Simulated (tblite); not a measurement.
**C2H5FSi (SMILES F/C=C/[SiH3]): GFN2-xTB**

Wanted: the polarisability of C2H5FSi. Input form: a Python script.

Program for the calculation: tblite 0.8.0.

14 further runs of the same task are left out: 14 set aside as unsound or not needed.

## (1) Starting point

C2H5FSi has 9 atoms, charge 0, and is taken as a singlet. As SMILES, `F/C=C/[SiH3]`. The shape is that of a PBE0-D4/def2-TZVP optimisation.

Bond lengths: F1–C2 1.336 Å, C2–C3 1.322 Å, C3–Si4 1.852 Å, C2–H5 1.086 Å, C3–H6 1.087 Å, Si4–H7 1.487 Å, Si4–H8 1.487 Å, Si4–H9 1.487 Å. Some angles: F1–C2–C3 122.8°, C2–C3–Si4 121.1°, F1–C2–H5 111.4°, C3–C2–H5 125.9°, C2–C3–H6 117.6°, Si4–C3–H6 121.3°, C3–Si4–H7 110.8°, C3–Si4–H8 110.8°, C3–Si4–H9 108.6°, H7–Si4–H8 107.9°.

## (2) The response to a field at GFN2-xTB

molecule.xyz

```xyz
9

F     -1.259900     2.360900     0.506400
C     -0.578300     1.355000    -0.048000
C     -0.336700     0.219900     0.584900
Si     0.614100    -1.145000    -0.228900
H     -0.264200     1.599600    -1.058100
H     -0.716100     0.118100     1.598600
H      1.843700    -1.465600     0.542800
H     -0.206700    -2.381600    -0.316300
H      0.992500    -0.707600    -1.598500
```

job.py

```python
import json
import numpy as np
from tblite.interface import Calculator
from tblite.library import ffi
from tblite.interface import symbols_to_numbers

symbols = list(map(str, np.loadtxt("molecule.xyz", skiprows=2, usecols=0, dtype=str, ndmin=1)))
numbers = np.array(symbols_to_numbers(symbols))
positions = np.loadtxt("molecule.xyz", skiprows=2, usecols=(1, 2, 3), ndmin=2) / 0.52917721

def dipole(field):
    xtb = Calculator("GFN2-xTB", numbers, positions, charge=0, uhf=0)
    xtb.set("verbosity", 0)
    xtb.set("accuracy", 0.01)
    xtb.add("electric-field", ffi.new("double[3]", list(field)))
    return xtb.singlepoint()

F = 0.001  # field step, atomic units
result = dipole([0.0, 0.0, 0.0])
alpha = np.array([(dipole(F * v).get('dipole') - dipole(-F * v).get('dipole')) / (2 * F) for v in np.eye(3)])
print(f"E = {result.get('energy'):.8f} Eh")
print("polarizability tensor (bohr^3)")
for row in alpha:
    print("".join(f"{v:12.4f}" for v in row))
w = np.linalg.eigvalsh((alpha + alpha.T) / 2)
print("principal values", np.round(w, 3), " isotropic %.3f" % w.mean())
out = {k: np.asarray(result.get(k)).tolist() for k in ("energy", "gradient", "charges", "dipole", "orbital-energies", "orbital-occupations")}
out.update(symbols=symbols, positions=(positions * 0.529177210903).tolist(), alpha=alpha.tolist())
json.dump(out, open("results.json", "w"))
```

Started as:

```bash
$ python job.py
```

What it wrote:

```text
E = -13.25273249 Eh
polarizability tensor (bohr^3)
     38.5428     -9.7623     -2.4340
     -9.7625     56.5716     -1.6483
     -2.4338     -1.6485     40.7250
principal values [33.163 41.817 60.859]  isotropic 45.280
```

Wall time 0.22 s (1 thread of Intel Xeon at 2.70GHz, shared host).

## (3) Outcome

At GFN2-xTB:

| quantity | value |
| --- | --- |
| total energy | -13.25273 Eh |
| dipole moment | 1.52 D |
| HOMO energy | -11.31 eV |
| LUMO energy | -6.64 eV |
| HOMO–LUMO gap | 4.67 eV |
| largest force on an atom | 1.070 eV/Å |
| mean static polarisability | 45.3 bohr³ |

Mulliken charges run from -0.21 on F1 to +0.45 on Si4. The largest force is 1.07 eV/Å: the shape isn't a stationary point for this species at this level.
